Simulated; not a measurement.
# Cd2Cl3: one candidate structure

Where does Cd2Cl3 go from the start given, A-type sesquioxide type (P-3m1, No. 164)?

Program: an electronic-structure code. Level of theory: DFT PBE, scalar-relativistic, plane waves, PAW. These are calculated values, not measurements.

### 1 The starting structure

The structure is trigonal, space group P-3m1 (No. 164). The conventional cell has a = 4.498 Å, b = 4.498 Å, c = 6.998 Å, α = 90.00°, β = 90.00°, γ = 120.00°. Around Cd (site symmetry 3m) lie 7 Cl at 2.71 to 3.11 Å. Cl (site symmetry -3m) has 6 Cd at 3.11 Å as nearest neighbours. Cl (site symmetry 3m) is surrounded by 4 Cd at 2.71 to 2.80 Å.

Coordinates:

```cif
data_structure
_symmetry_space_group_name_H-M 'P 1'
_symmetry_Int_Tables_number 1
_cell_length_a 4.4981
_cell_length_b 4.4981
_cell_length_c 6.9983
_cell_angle_alpha 90.000
_cell_angle_beta 90.000
_cell_angle_gamma 120.000
_cell_volume 122.63
loop_
_atom_site_label
_atom_site_type_symbol
_atom_site_fract_x
_atom_site_fract_y
_atom_site_fract_z
_atom_site_occupancy
Cd1 Cd 0.33333 0.66667 0.24500 1
Cd2 Cd 0.66667 0.33333 0.75500 1
Cl1 Cl 0.00000 0.00000 0.00000 1
Cl2 Cl 0.33333 0.66667 0.64500 1
Cl3 Cl 0.66667 0.33333 0.35500 1
```

### 2 Probe: one point at the start

Contents of input.yaml:

```yaml
crystal:
  lattice:
    - [4.498110453, 0.0, 0.0]
    - [-2.2490552265, 3.8954779213, 0.0]
    - [0.0, 0.0, 6.9983292073]
  atoms:
    - { symbol: Cd, position: [0.3333333333, 0.6666666667, 0.245] }
    - { symbol: Cd, position: [0.6666666667, 0.3333333333, 0.755] }
    - { symbol: Cl, position: [0.0, 0.0, 0.0] }
    - { symbol: Cl, position: [0.3333333333, 0.6666666667, 0.645] }
    - { symbol: Cl, position: [0.6666666667, 0.3333333333, 0.355] }
basis:
  ecutwfc: 420
kpoints:
  mp_grid: { grid: [6, 6, 4] }
hamiltonian:
  xc: pbe
scf:
  occupations: { method: gaussian, width: 0.1 }
  lower_state_search: "off"
output:
  forces: true
  stress: true
  eigenvalues: true
```

Run with:

```bash
$ dft run input.yaml --threads 1 --pin off --max-ram 2560MiB --backend cpu --events-out ev --progress --plain --runs-dir out
```

Log, cut to the lines that bear on the results:

```text
[...]
SCF converged after 9 iterations
Free energy (F): -19750.705655 eV
[...]
E sigma→0 (E₀):  -19750.693643 eV
Entropy (-TS):   -0.024022 eV (-4.804 meV/atom)
Fermi energy:    8.177310 eV
[...]
--- Forces (eV/Å), atoms counted from 1 ---
  atom   1  Cd    -0.00000000    -0.00000000    -0.53490897
  atom   2  Cd     0.00000000     0.00000000     0.53490897
  atom   3  Cl     0.00000000    -0.00000000     0.00000000
  atom   4  Cl     0.00000000     0.00000000     0.22829751
  atom   5  Cl    -0.00000000    -0.00000000    -0.22829751
[...]
--- Stress (GPa, compression-positive) ---
        1.623786      -0.000000       0.000000
        0.000000       1.623786      -0.000000
        0.000000      -0.000000       3.142249
  P = ⅓ Tr σ = 2.1299 GPa (21.299 kbar)
--- Band table (eV; the first three rows and the last of 24) ---
[...]
```

Wall time 3 s (1 thread of Intel Xeon 6975P-C (Granite Rapids), shared host); peak memory 0.45 GiB.

From the probe: pressure 2.1 GPa, largest force 0.53 eV/Å, gap on this mesh none (metal). Stress or forces are large, so a loose relaxation on a coarse mesh comes first.

### 3 Coarse relaxation

Edit input.yaml of step 2 so:

```diff
@@ -24 +24,6 @@
   eigenvalues: true
+relax:
+  adjacent_minimum: "off"
+  f_tol: 0.04
+  max_steps: 70
+  cell: { stress_tol: 0.4 }
```

Run with:

```bash
$ dft run input.yaml --threads 1 --pin off --max-ram 2560MiB --backend cpu --events-out ev --progress --plain --runs-dir out
```

Log:

```text
Warning: RAYON_NUM_THREADS=1 ignored (pool sized by the plan → 1); use --threads N
Engine: dft, x86_64-unknown-linux-gnu
Pseudopotentials: kind: paw
Pseudopotential: Cd, paw, valence charge 20, recommended cutoff 420 eV (normal), Cd.paw
Pseudopotential: Cl, paw, valence charge 7, recommended cutoff 420 eV (normal), Cl.paw
Functional definition: PBE
  parameter kappa = 0.804
  parameter beta = 0.06672455060314922
  exchange = pbe_x(kappa = kappa, mu = beta*pi^2/3)
  correlation = pbe_c(beta = beta)
Crystal: 5 atoms, lattice volume = 122.627 Å³
Basis set: ecut = 420 eV, 2417 PW (Γ), exchange–correlation on 64×64×96 points (8 copies of the dense FFT grid, shifted against one another)
Bands: 37, of which v1, the nominal top of the filled ones, is band 31 counted from 1 (30 counted from 0)
Symmetry: 12 space group operations
Space group: P-3m1 (ITA 164), of the structure as read, at distance tolerance 5.0e-5 Å
k-points: 24 of 144
Non-local potential: Cd, projectors of the file, l = 0: 3, l = 1: 2, l = 2: 2, l = 3: 1
Non-local potential: Cl, projectors of the file, l = 0: 2, l = 1: 2, l = 2: 2
PAW form: soft (Blöchl's): semilocal exchange-correlation on the pseudo side does not see the compensation charge
PAW one-centre angular grid: Cd, 590 points (default); XC on 64 Gauss nodes
PAW one-centre angular grid: Cl, 110 points (default); XC on 64 Gauss nodes
Initial density: superposition of atomic densities (neutral atoms: chi_scale 0, normalization atom), corrected by the library's trained network
Initial wavefunctions: pseudopotential atomic-orbital guess
Functional: x = pbe(κ = 0.804, μ = 0.2195149727645171), c = pbe(β = 0.06672455060314922)
SCF iter   1: F=—  HF=-19750.710257 eV  |F-HF|=—  |Δ(HF+E_count)|=         —  Δρ=2.04e-3  dr2=2.26e-2  ethr=1.77e-3  ⟨swp⟩=6.4  Hψ=3503  notcnv=0  defer=1
preconditioner: auto → LDOS  [metal: Δε(μ)=0.007 eV  Ē_g=11.848 eV  σ=0.100 eV  W_gap=0.04  n_scr=34 (ndim 8)  ℏωp=22.5 eV  f_vac=0.078  D(μ)=4.80/eV (n_scr^D=34)  β→1.0]
SCF iter   2: F=—  HF=-19750.707527 eV  |F-HF|=—  |Δ(HF+E_count)|=   2.73e-3  Δρ=1.86e-3  dr2=7.23e-3  ethr=3.71e-5  ⟨swp⟩=2.0  Hψ=1489  notcnv=0  defer=6
SCF iter   3: F=—  HF=-19750.706711 eV  |F-HF|=—  |Δ(HF+E_count)|=   8.16e-4  Δρ=9.47e-4  dr2=4.19e-3  ethr=1.19e-5  ⟨swp⟩=2.0  Hψ=1320  notcnv=0  defer=6
SCF iter   4: F=—  HF=-19750.705680 eV  |F-HF|=—  |Δ(HF+E_count)|=   1.03e-3  Δρ=3.37e-4  dr2=2.06e-4  ethr=6.87e-6  ⟨swp⟩=2.0  Hψ=1331  notcnv=0  defer=6
SCF iter   5: F=—  HF=-19750.705631 eV  |F-HF|=—  |Δ(HF+E_count)|=   4.93e-5  Δρ=1.86e-4  dr2=4.36e-5  ethr=3.38e-7  ⟨swp⟩=2.0  Hψ=1379  notcnv=0  defer=6
SCF iter   6: F=—  HF=-19750.705656 eV  |F-HF|=—  |Δ(HF+E_count)|=   2.49e-5  Δρ=6.38e-5  dr2=9.07e-6  ethr=7.14e-8  ⟨swp⟩=2.0  Hψ=1328  notcnv=0  defer=6
SCF iter   7: F=—  HF=-19750.705655 eV  |F-HF|=—  |Δ(HF+E_count)|=   1.02e-6  Δρ=3.50e-5  dr2=1.53e-6  ethr=1.49e-8  ⟨swp⟩=2.0  Hψ=1312  notcnv=0  defer=6
SCF iter   8: F=—  HF=-19750.705655 eV  |F-HF|=—  |Δ(HF+E_count)|=   1.78e-7  Δρ=1.13e-5  dr2=1.89e-7  ethr=2.51e-9  ⟨swp⟩=2.0  Hψ=1532  notcnv=0  defer=6
SCF iter   9: F=-19750.705655 eV  HF=-19750.705655 eV  |F-HF|=4.02e-9  |Δ(HF+E_count)|=   6.26e-8  Δρ=1.76e-6  dr2=4.12e-9  ethr=1.64e-10  ⟨swp⟩=8.4  Hψ=3778  notcnv=0
SCF 1 converged in 9 iterations: F = -19750.705655 eV  dr2 = 4.12e-9
relax step   1: F+E_penalty+E_count = -19750.70565465 eV  Δ(F+E_penalty+E_count) = +0.000e0 eV  max|allowed force component| = 5.349e-1 eV/Å  Δτ_max = 0.0000 Å  P = +2.130 GPa  Ω = 122.627 Å³  (9 SCF iters, dr2 threshold 1.00e-7 eV, accepted)
Crystal: 5 atoms, lattice volume = 128.980 Å³
Basis set: ecut = 420 eV, 2501 PW (Γ), exchange–correlation on 64×64×96 points (8 copies of the dense FFT grid, shifted against one another)
Initial density: handed on by an earlier stage of this run
Initial wavefunctions: those handed on with the density
iter 1 solved again at ethr=3.37e-4 eV; its pass at ethr=3.10e-3 eV (dr2=2.05e-1 eV) is discarded
SCF iter   1: F=—  HF=-19750.890478 eV  |F-HF|=—  |Δ(HF+E_count)|=         —  Δρ=1.37e-2  dr2=2.08e-1  ethr=3.37e-4  ⟨swp⟩=1.0  Hψ=4347  notcnv=0
preconditioner: auto → LDOS  [metal: Δε(μ)=0.024 eV  Ē_g=11.596 eV  σ=0.100 eV  W_gap=0.13  n_scr=34 (ndim 8)  ℏωp=21.9 eV  f_vac=0.086  D(μ)=4.10/eV (n_scr^D=34)  β→1.0]
SCF iter   2: F=—  HF=-19750.883591 eV  |F-HF|=—  |Δ(HF+E_count)|=   6.89e-3  Δρ=1.07e-2  dr2=2.01e-1  ethr=3.37e-4  ⟨swp⟩=2.8  Hψ=1794  notcnv=0
SCF iter   3: F=—  HF=-19750.819051 eV  |F-HF|=—  |Δ(HF+E_count)|=   6.45e-2  Δρ=1.29e-3  dr2=1.91e-3  ethr=3.29e-4  ⟨swp⟩=2.0  Hψ=1597  notcnv=0  defer=19
SCF iter   4: F=—  HF=-19750.818928 eV  |F-HF|=—  |Δ(HF+E_count)|=   1.23e-4  Δρ=7.99e-4  dr2=8.88e-4  ethr=3.13e-6  ⟨swp⟩=2.0  Hψ=1573  notcnv=0  defer=19
SCF iter   5: F=—  HF=-19750.818772 eV  |F-HF|=—  |Δ(HF+E_count)|=   1.56e-4  Δρ=2.38e-4  dr2=1.93e-4  ethr=1.45e-6  ⟨swp⟩=2.3  Hψ=1506  notcnv=0  defer=19
SCF iter   6: F=—  HF=-19750.818749 eV  |F-HF|=—  |Δ(HF+E_count)|=   2.28e-5  Δρ=1.37e-4  dr2=2.54e-5  ethr=3.16e-7  ⟨swp⟩=2.0  Hψ=1342  notcnv=0  defer=19
SCF iter   7: F=—  HF=-19750.818741 eV  |F-HF|=—  |Δ(HF+E_count)|=   8.51e-6  Δρ=3.73e-5  dr2=2.30e-6  ethr=4.17e-8  ⟨swp⟩=2.1  Hψ=1430  notcnv=0  defer=19
SCF iter   8: F=-19750.818741 eV  HF=-19750.818741 eV  |F-HF|=7.11e-9  |Δ(HF+E_count)|=   1.66e-7  Δρ=1.09e-5  dr2=1.44e-7  ethr=8.20e-10  ⟨swp⟩=8.4  Hψ=3818  notcnv=0
SCF 2 converged in 8 iterations: F = -19750.818741 eV  dr2 = 1.44e-7
relax step   2: F+E_penalty+E_count = -19750.81874079 eV  Δ(F+E_penalty+E_count) = -1.131e-1 eV  max|allowed force component| = 5.964e-2 eV/Å  Δτ_max = 0.1307 Å  P = -0.516 GPa  Ω = 128.980 Å³  energy of the carried Pulay correction = -1.093e-3 eV  (8 SCF iters, dr2 threshold 5.00e-7 eV, accepted)
Crystal: 5 atoms, lattice volume = 128.800 Å³
Basis set: ecut = 420 eV, 2539 PW (Γ), exchange–correlation on 64×64×96 points (8 copies of the dense FFT grid, shifted against one another)
iter 1 solved again at ethr=3.97e-5 eV; its pass at ethr=3.10e-3 eV (dr2=2.42e-2 eV) is discarded
SCF iter   1: F=—  HF=-19750.868058 eV  |F-HF|=—  |Δ(HF+E_count)|=         —  Δρ=3.49e-3  dr2=2.41e-2  ethr=3.97e-5  ⟨swp⟩=1.1  Hψ=4131  notcnv=0
preconditioner: auto → LDOS  [metal: Δε(μ)=0.026 eV  Ē_g=11.635 eV  σ=0.100 eV  W_gap=0.14  n_scr=34 (ndim 8)  ℏωp=21.9 eV  f_vac=0.081  D(μ)=4.10/eV (n_scr^D=34)  β→1.0]
SCF iter   2: F=—  HF=-19750.866910 eV  |F-HF|=—  |Δ(HF+E_count)|=   1.15e-3  Δρ=3.19e-3  dr2=1.83e-2  ethr=3.95e-5  ⟨swp⟩=2.0  Hψ=1728  notcnv=0
SCF iter   3: F=—  HF=-19750.861469 eV  |F-HF|=—  |Δ(HF+E_count)|=   5.44e-3  Δρ=4.53e-4  dr2=5.30e-4  ethr=3.01e-5  ⟨swp⟩=2.0  Hψ=1363  notcnv=0
SCF iter   4: F=—  HF=-19750.861418 eV  |F-HF|=—  |Δ(HF+E_count)|=   5.06e-5  Δρ=3.21e-4  dr2=2.04e-4  ethr=8.68e-7  ⟨swp⟩=2.1  Hψ=1424  notcnv=0
SCF iter   5: F=—  HF=-19750.861364 eV  |F-HF|=—  |Δ(HF+E_count)|=   5.44e-5  Δρ=1.31e-4  dr2=3.59e-5  ethr=3.34e-7  ⟨swp⟩=2.3  Hψ=1510  notcnv=0
SCF iter   6: F=—  HF=-19750.861356 eV  |F-HF|=—  |Δ(HF+E_count)|=   7.51e-6  Δρ=3.52e-5  dr2=2.04e-6  ethr=5.89e-8  ⟨swp⟩=3.0  Hψ=1678  notcnv=0
SCF iter   7: F=-19750.861356 eV  HF=-19750.861356 eV  |F-HF|=2.71e-8  |Δ(HF+E_count)|=   1.95e-7  Δρ=9.70e-6  dr2=1.41e-7  ethr=8.20e-10  ⟨swp⟩=6.7  Hψ=3718  notcnv=0
SCF 3 converged in 7 iterations: F = -19750.861356 eV  dr2 = 1.41e-7
relax step   3: F+E_penalty+E_count = -19750.86135616 eV  Δ(F+E_penalty+E_count) = -4.262e-2 eV  max|allowed force component| = 7.889e-2 eV/Å  Δτ_max = 0.0262 Å  P = -0.484 GPa  Ω = 128.800 Å³  energy of the carried Pulay correction = -1.063e-3 eV  (7 SCF iters, dr2 threshold 5.00e-7 eV, accepted)
[... from here on, the SCF cycles and remarks between the steps are left out ...]
relax step   4: F+E_penalty+E_count = -19750.95939596 eV  Δ(F+E_penalty+E_count) = -9.804e-2 eV  max|allowed force component| = 1.112e-1 eV/Å  Δτ_max = 0.0493 Å  P = -0.102 GPa  Ω = 128.022 Å³  energy of the carried Pulay correction = -9.316e-4 eV  (7 SCF iters, dr2 threshold 5.00e-7 eV, accepted)
relax step   5: F+E_penalty+E_count = -19751.04685114 eV  Δ(F+E_penalty+E_count) = -8.746e-2 eV  max|allowed force component| = 6.730e-2 eV/Å  Δτ_max = 0.0540 Å  P = +0.286 GPa  Ω = 127.590 Å³  energy of the carried Pulay correction = -8.584e-4 eV  (7 SCF iters, dr2 threshold 5.00e-7 eV, accepted)
relax step   6: F+E_penalty+E_count = -19751.10034629 eV  Δ(F+E_penalty+E_count) = -5.350e-2 eV  max|allowed force component| = 9.673e-2 eV/Å  Δτ_max = 0.0486 Å  P = +0.120 GPa  Ω = 128.386 Å³  energy of the carried Pulay correction = -9.929e-4 eV  (7 SCF iters, dr2 threshold 5.00e-7 eV, accepted)
relax step   7: F+E_penalty+E_count = -19751.11181500 eV  Δ(F+E_penalty+E_count) = -1.147e-2 eV  max|allowed force component| = 3.387e-2 eV/Å  Δτ_max = 0.0224 Å  P = -0.044 GPa  Ω = 129.425 Å³  energy of the carried Pulay correction = -1.167e-3 eV  (6 SCF iters, dr2 threshold 5.00e-7 eV, accepted)
relax step   8: F+E_penalty+E_count = -19751.15311359 eV  Δ(F+E_penalty+E_count) = -4.130e-2 eV  max|allowed force component| = 3.357e-2 eV/Å  Δτ_max = 0.0000 Å  P = +0.517 GPa  Ω = 129.425 Å³  stress off target by 1.42e0 GPa  SCF on the basis re-selected at this cell (its energy is not comparable with the rows above)  (6 SCF iters)
relax step   9: F+E_penalty+E_count = -19751.18887631 eV  Δ(F+E_penalty+E_count) = -3.576e-2 eV  max|allowed force component| = 3.712e-2 eV/Å  Δτ_max = 0.0255 Å  P = +0.317 GPa  Ω = 131.838 Å³  energy of the carried Pulay correction = -4.075e-4 eV  (6 SCF iters, dr2 threshold 5.00e-7 eV, accepted)
relax step  10: F+E_penalty+E_count = -19751.20862763 eV  Δ(F+E_penalty+E_count) = -1.975e-2 eV  max|allowed force component| = 9.814e-2 eV/Å  Δτ_max = 0.0560 Å  P = +0.417 GPa  Ω = 135.049 Å³  energy of the carried Pulay correction = -9.479e-4 eV  (7 SCF iters, dr2 threshold 5.00e-7 eV, accepted)
relax step  11: F+E_penalty+E_count = -19751.21331563 eV  Δ(F+E_penalty+E_count) = -4.688e-3 eV  max|allowed force component| = 1.364e-1 eV/Å  Δτ_max = 0.0359 Å  P = -0.216 GPa  Ω = 137.244 Å³  energy of the carried Pulay correction = -1.319e-3 eV  (7 SCF iters, dr2 threshold 5.00e-7 eV, accepted)
relax step  12: F+E_penalty+E_count = -19751.21978718 eV  Δ(F+E_penalty+E_count) = -6.472e-3 eV  max|allowed force component| = 9.175e-3 eV/Å  Δτ_max = 0.0641 Å  P = -0.089 GPa  Ω = 140.293 Å³  energy of the carried Pulay correction = -1.827e-3 eV  (7 SCF iters, dr2 threshold 5.00e-7 eV, accepted)
Basis set: ecut = 420 eV, 2709 PW (Γ), exchange–correlation on 60×60×144 points (8 copies of the dense FFT grid, shifted against one another)
iter 1 solved again at ethr=3.14e-7 eV; its pass at ethr=3.10e-3 eV (dr2=1.91e-4 eV) is discarded
SCF iter   1: F=—  HF=-19751.223266 eV  |F-HF|=—  |Δ(HF+E_count)|=         —  Δρ=1.77e-4  dr2=4.95e-6  ethr=3.14e-7  ⟨swp⟩=3.0  Hψ=5635  notcnv=0
preconditioner: auto → LDOS  [insulator: Δε(μ)=0.104 eV  Ē_g=11.819 eV  σ=0.100 eV  W_gap=0.51  n_scr=36 (ndim 8)  ℏωp=21.0 eV  f_vac=0.171  D(μ)=3.32/eV (n_scr^D=24)  ε∞_Penn≈4.2  β→1.0]
SCF iter   2: F=—  HF=-19751.223479 eV  |F-HF|=—  |Δ(HF+E_count)|=   2.13e-4  Δρ=2.72e-5  dr2=7.22e-7  ethr=8.12e-9  ⟨swp⟩=2.0  Hψ=1491  notcnv=0
SCF iter   3: F=—  HF=-19751.223479 eV  |F-HF|=—  |Δ(HF+E_count)|=   9.35e-9  Δρ=2.26e-5  dr2=4.66e-7  ethr=1.18e-9  ⟨swp⟩=2.0  Hψ=1625  notcnv=0
SCF iter   4: F=—  HF=-19751.223479 eV  |F-HF|=—  |Δ(HF+E_count)|=   1.47e-7  Δρ=8.40e-6  dr2=6.64e-8  ethr=7.64e-10  ⟨swp⟩=2.0  Hψ=1128  notcnv=0
SCF iter   5: F=—  HF=-19751.223479 eV  |F-HF|=—  |Δ(HF+E_count)|=   2.34e-8  Δρ=2.07e-6  dr2=5.06e-9  ethr=1.09e-10  ⟨swp⟩=2.6  Hψ=1676  notcnv=0
SCF iter   6: F=-19751.223479 eV  HF=-19751.223479 eV  |F-HF|=2.00e-10  |Δ(HF+E_count)|=   1.66e-9  Δρ=3.11e-7  dr2=2.30e-10  ethr=5.25e-12  ⟨swp⟩=4.2  Hψ=3003  notcnv=0
SCF 13 converged in 6 iterations: F = -19751.223479 eV  dr2 = 2.30e-10
relax step  13: F+E_penalty+E_count = -19751.22347872 eV  Δ(F+E_penalty+E_count) = -3.692e-3 eV  max|allowed force component| = 8.936e-3 eV/Å  Δτ_max = 0.0000 Å  P = -0.043 GPa  Ω = 140.293 Å³  stress off target by 9.92e-2 GPa  SCF on the basis re-selected at this cell (its energy is not comparable with the rows above)  (6 SCF iters)
basis re-selected at this cell: Δ(F+E_penalty+E_count) = -3.692e-3 eV, ΔP = +0.046 GPa vs the last step (what re-selecting the basis moved, of the pressure what is left beyond the Pulay correction that the steps carried, after the strain that the cell walked since its last selection, with what the two solves' SCF thresholds leave and, on support functions, any second-order correction that the steps lacked; it is no measure of the basis error at this ecutwfc). The dense FFT grid was sized anew with the basis: this SCF ran on 30×30×72 points, the steps before it on 30×30×60, so part of this shift can come from that change (see relax.cell in the input reference). This SCF's stress stands 9.92e-2 GPa from its target on what of the cell is left free (relax.cell.stress_tol is 4.00e-1 GPa) and its largest allowed force component is 8.94e-3 eV/Å (relax.f_tol is 4.00e-2 eV/Å): within both
SCF converged after 6 iterations
Free energy (F): -19751.223479 eV
Harris-Foulkes:  -19751.223479 eV  (|F-HF|=2.00e-10)
Internal energy: -19751.206872 eV  (E = F + TS)
E sigma→0 (E₀):  -19751.215175 eV
Entropy (-TS):   -0.016607 eV (-3.321 meV/atom)
Fermi energy:    6.616668 eV
--- Per-component energies (eV) ---
  E_band       = -1160.083852
  E_kinetic    = 1490.325004
  E_local      = -10145.187859  (includes V_loc(G=0)·N_el)
  E_nonlocal   = 154.446933
  E_hartree    = 4610.473711
  E_xc         = -671.927384
  E_vxc        = -805.254666  (∫ρ·V_xc dr)
  E_paw        = -10146.735728  (= ΣΔE_a)
  E_vpaw       = -1075.360571  (= ΣTr[D̂ρ^β])
  E_aug_tail   = 0.000297  (compensation charges beyond the density's cutoff)
  E_ewald      = -5042.601846
  E_smearing   = -0.016607  (= −TS)
  E_closure    = -0.000000  (closes the sum)
  Σ components = -19751.223479   (vs F -19751.223479, Δ=0.00e0)
--- Forces (eV/Å), atoms counted from 1 ---
  atom   1  Cd     0.00000000     0.00000000    -0.00893639
  atom   2  Cd     0.00000000    -0.00000000     0.00893639
  atom   3  Cl    -0.00000000    -0.00000000     0.00000000
  atom   4  Cl     0.00000000     0.00000000     0.00327821
  atom   5  Cl    -0.00000000    -0.00000000    -0.00327821
  max |Σ_I F_I| component: 4.63e-18 eV/Å
--- Stress (GPa, compression-positive) ---
       -0.099248       0.000000      -0.000000
        0.000000      -0.099248      -0.000000
       -0.000000      -0.000000       0.068736
  P = ⅓ Tr σ = -0.0433 GPa (-0.433 kbar)
--- Band table (eV; the first three rows and the last of 24) ---
  k-point 0: bands = ["-96.7802", "-96.7802", "-57.8626", "-57.8625", "-57.8524", "-57.8524", "-57.8524", "-57.8524", "-10.4268", "-9.9255", "-9.8961", "-2.9991", "-2.9991", "-2.9251", "-2.9251", "-2.8203", "-2.8006", "-2.7076", "-2.7076", "-2.6716", "-2.6716", "0.1971", "1.2930", "2.0978", "2.0978", "2.6365", "2.6365", "2.6515", "2.7550", "2.7550", "5.1573", "7.1170", "8.4188", "11.1688", "11.2577", "11.2577", "12.4638"]
  k-point 1: bands = ["-96.7802", "-96.7802", "-57.8626", "-57.8625", "-57.8524", "-57.8524", "-57.8524", "-57.8524", "-10.4235", "-9.9626", "-9.8621", "-2.9995", "-2.9995", "-2.9246", "-2.9246", "-2.8290", "-2.7932", "-2.7075", "-2.7075", "-2.6717", "-2.6717", "0.1694", "1.4215", "2.0949", "2.0949", "2.4798", "2.6538", "2.6538", "2.7406", "2.7406", "5.3484", "6.9345", "8.4612", "11.1620", "11.2274", "11.2274", "12.5355"]
  k-point 2: bands = ["-96.7802", "-96.7802", "-57.8626", "-57.8625", "-57.8524", "-57.8524", "-57.8524", "-57.8524", "-10.4201", "-9.9837", "-9.8442", "-2.9999", "-2.9999", "-2.9242", "-2.9242", "-2.8350", "-2.7883", "-2.7075", "-2.7075", "-2.6717", "-2.6717", "0.1445", "1.5912", "2.0920", "2.0920", "2.2715", "2.6821", "2.6821", "2.7153", "2.7153", "5.5712", "6.7202", "8.4964", "11.1543", "11.1995", "11.1995", "12.6072"]
  k-point 23: bands = ["-96.7802", "-96.7802", "-57.8625", "-57.8625", "-57.8527", "-57.8527", "-57.8527", "-57.8527", "-10.1655", "-9.7851", "-9.7851", "-2.9412", "-2.8155", "-2.7696", "-2.7696", "-2.7044", "-2.6671", "-2.6494", "-2.6494", "-2.6197", "-2.6197", "0.2713", "0.2713", "0.8034", "1.3153", "1.3153", "1.7433", "2.3677", "2.3677", "2.4924", "7.2941", "7.2941", "10.2548", "10.9169", "10.9169", "11.6779", "11.8333"]
--- Relaxed structure (11 steps of the walk, 11 accepted, 2 SCFs on fresh bases) ---
  F+E_penalty+E_count = -19751.22347872 eV   max|allowed force component| = 8.936e-3 eV/Å   (the final SCF, on the basis selected at the relaxed cell)
  cell:  # Å, volume = 140.2930 Å³
    - [4.10457909741604, 3.71992551032165e-33, 0.0]
    - [-2.05228954870802, 3.554669770204893, -9.493505133041419e-32]
    - [0.0, -1.7055333284964372e-31, 9.615419835664284]
  atoms:
    - { symbol: Cd, position: [0.3333333333333333, 0.6666666666666666, 0.18600230978631227] }
    - { symbol: Cd, position: [0.6666666666666667, 0.3333333333333333, 0.8139976902136877] }
    - { symbol: Cl, position: [2.6013113220076046e-35, -1.648004843299611e-35, -1.9830144305498594e-19] }
    - { symbol: Cl, position: [0.3333333333333333, 0.6666666666666666, 0.6801820650718529] }
    - { symbol: Cl, position: [0.6666666666666667, 0.3333333333333333, 0.31981793492814703] }
```

Wall time 46 s (1 thread of Intel Xeon 6975P-C (Granite Rapids), shared host); peak memory 0.47 GiB.

Step by step:

```csv
step,E - E(step 1) (eV/cell),largest force component (eV/Å),pressure (GPa),volume (Å³)
1,0.0000,0.5349,2.13,122.63
2,-0.1131,0.0596,-0.52,128.98
3,-0.1557,0.0789,-0.48,128.80
4,-0.2537,0.1112,-0.10,128.02
5,-0.3412,0.0673,0.29,127.59
6,-0.3947,0.0967,0.12,128.39
7,-0.4062,0.0339,-0.04,129.43
8,-0.4475,0.0336,0.52,129.43
9,-0.4832,0.0371,0.32,131.84
10,-0.5030,0.0981,0.42,135.05
11,-0.5077,0.1364,-0.22,137.24
12,-0.5141,0.0092,-0.09,140.29
13,-0.5178,0.0089,-0.04,140.29
```

Step 1 is the start. Steps 8, 13 each repeat the geometry before them on a plane-wave basis chosen anew, so the energy can jump there without any move.

|  | before | after | change |
| --- | --- | --- | --- |
| a (Å) | 4.498 | 4.105 | -8.7 % |
| b (Å) | 4.498 | 4.105 | -8.7 % |
| c (Å) | 6.998 | 9.615 | +37.4 % |
| volume (Å³/atom) | 24.53 | 28.06 | +14.4 % |
| shortest distance (Å) | 2.709 | 2.697 | -0.4 % |
| space group (0.01 Å) | P-3m1 | P-3m1 | same |

The end holds layers, chains or molecules that no bond joins, and this functional has no dispersion term, so the space between them comes out too large.

The run keeps the 12 symmetry operations of the start, so it could not have lowered the symmetry.

(Continued in part 2 of 2.)
